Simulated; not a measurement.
# CaRu: what a guessed cell relaxes into, part 4 of 4

Aim: relax a trial structure of CaRu and see where it ends.

DFT PBE, scalar-relativistic, plane waves, PAW. Earlier steps stand in the parts before.

### 6 What came out

The summary covers parts 1 to 4. Changes of volume or cell count from the first structure of part 1.

| quantity | value |
| --- | --- |
| symmetry at the end (tolerance 0.05 Å) | space group P-6m2 (No. 187) |
| conventional cell | a = 3.137 Å, b = 3.137 Å, c = 4.609 Å, α = 90.00°, β = 90.00°, γ = 120.00° |
| volume | 19.63 Å³/atom |
| energy over the elements | +0.65 eV/atom |
| gap on the mesh | none (metal) |
| total moment | 0.34 μB/cell |

**Reading.** The space group P-6m2 (No. 187) is kept, and the volume per atom shrinks by 29.2 % from the first guess. The formation energy is positive, so the separate elements lie lower. No finished test with a distortion of lower symmetry is shown, so the end may be a saddle point. Other magnetic orders were not searched.

Time and hardware: 4 of the runs behind this (inputs of 2 atoms) took 1.4 s to 3.2 min of wall time each, on one thread of Intel Xeon Platinum 8375C (Ice Lake). The hosts were shared with other jobs. The program was a development build.
